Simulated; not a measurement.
Input:

```yaml
crystal:
  lattice:
    - [5.300472, 0.0, 0.0]
    - [2.650236, 4.590344, 0.0]
    - [0.0, 0.0, 17.409772]
  atoms:
    - { symbol: Mg, position: [0.0, 0.0, 0.057439] }
    - { symbol: O, position: [0.3333333, 0.8333333, 0.1195854] }
    - { symbol: Mg, position: [0.0, 0.5, 0.057439] }
    - { symbol: O, position: [0.3333333, 0.3333333, 0.1195854] }
    - { symbol: Mg, position: [0.5, 0.0, 0.057439] }
    - { symbol: O, position: [0.8333333, 0.8333333, 0.1195854] }
    - { symbol: Mg, position: [0.5, 0.5, 0.057439] }
    - { symbol: O, position: [0.8333333, 0.3333333, 0.1195854] }
    - { symbol: Mg, position: [0.66458792, 0.66783465, 0.20061875] }
    - { symbol: O, position: [0.00025772, 0.50023648, 0.26654833] }
    - { symbol: Mg, position: [0.66654609, 0.16654225, 0.20078213] }
    - { symbol: O, position: [0.00416491, -0.00234091, 0.26758905] }
    - { symbol: Mg, position: [0.16774996, 0.66773353, 0.20037161] }
    - { symbol: O, position: [0.49767323, 0.50416566, 0.26759101] }
    - { symbol: Mg, position: [0.16784787, 0.16456541, 0.20061441] }
    - { symbol: O, position: [0.4979813, -0.00202881, 0.26798865] }
    - { symbol: Mg, position: [0.3378994, 0.33251844, 0.34260057] }
    - { symbol: O, position: [0.66545683, 0.16544661, 0.40805012] }
    - { symbol: Mg, position: [0.33563551, 0.83559931, 0.3681882] }
    - { symbol: O, position: [0.69633452, 0.64900842, 0.4161441] }
    - { symbol: Mg, position: [0.82977299, 0.32973696, 0.34220243] }
    - { symbol: O, position: [0.14905023, 0.19629237, 0.41614122] }
    - { symbol: Mg, position: [0.83251495, 0.83789721, 0.3426053] }
    - { symbol: O, position: [0.15709412, 0.65710393, 0.41819247] }
    - { symbol: Si, position: [0.00490597, 0.50486251, 0.46898566] }
    - { symbol: Cl, position: [0.27838712, 0.27708055, 0.5676355] }
    - { symbol: Cl, position: [-0.22290151, 0.77827992, 0.56763813] }
basis:
  ecutwfc: 420.0
kpoints:
  mp_grid: { grid: [3, 3, 1] }
hamiltonian:
  xc: pbe
  dispersion: d3bj
  pseudopotentials: { kind: paw, paw: { folder: soft_1 } }
scf:
  occupations: { method: fermi_dirac, width: 0.02 }
  lower_state_search: "off"
neb:
  images: 5
  f_tol: 0.05
  initial_path: idpp
  max_iterations: 74
  constraints: [{ sites: [0, 1, 2, 3, 4, 5, 6, 7] }]
  final_atoms:
    - { symbol: Mg, position: [0.0, 0.0, 0.05743901] }
    - { symbol: O, position: [0.33333341, 0.83333329, 0.11958539] }
    - { symbol: Mg, position: [3.0e-08, 0.49999998, 0.05743901] }
    - { symbol: O, position: [0.33333338, 0.33333332, 0.11958539] }
    - { symbol: Mg, position: [0.50000004, 0.0, 0.05743901] }
    - { symbol: O, position: [0.83333346, 0.83333329, 0.11958539] }
    - { symbol: Mg, position: [0.50000007, 0.49999998, 0.05743901] }
    - { symbol: O, position: [0.83333342, 0.33333332, 0.11958539] }
    - { symbol: Mg, position: [0.6643009, 0.66783674, 0.19641414] }
    - { symbol: O, position: [-3.152e-05, 0.49999873, 0.26534397] }
    - { symbol: Mg, position: [0.66664844, 0.16666831, 0.19688747] }
    - { symbol: O, position: [0.00451216, -0.00226818, 0.26851434] }
    - { symbol: Mg, position: [0.16781756, 0.66782967, 0.1964186] }
    - { symbol: O, position: [0.49768492, 0.50457064, 0.26851146] }
    - { symbol: Mg, position: [0.16781793, 0.16432932, 0.19641445] }
    - { symbol: O, position: [0.49768057, -0.00228733, 0.26849577] }
    - { symbol: Mg, position: [0.33244216, 0.33375696, 0.3381553] }
    - { symbol: O, position: [0.66655919, 0.16669233, 0.40371618] }
    - { symbol: Mg, position: [0.33326437, 0.83334407, 0.35887208] }
    - { symbol: O, position: [0.68849193, 0.65574045, 0.41495906] }
    - { symbol: Mg, position: [0.83367922, 0.33374427, 0.33816601] }
    - { symbol: O, position: [0.15565705, 0.1885531, 0.41495516] }
    - { symbol: Mg, position: [0.83367707, 0.83254497, 0.33815919] }
    - { symbol: O, position: [0.15564924, 0.65574911, 0.41495502] }
    - { symbol: Si, position: [-5.913e-05, 0.50000222, 0.46148653] }
    - { symbol: Cl, position: [0.66660977, 0.16669723, 0.50187816] }
    - { symbol: Cl, position: [-0.00011564, 0.50003058, 0.57721644] }
  order_check: true
```

Launched with:

```bash
$ dft run input.yaml --threads 4 --pin off --max-ram 10240MiB --backend cpu --events-out ev --progress --plain --runs-dir out
```

Hardware: 4 threads of Intel(R) Xeon(R) Platinum 8488C (Sapphire Rapids), with other jobs on the host.

**Question.** Roughly how long does this run take, and how much memory?

**Answer.** 9.1 min, with a peak of 2.6 GiB, for 7 band iterations.
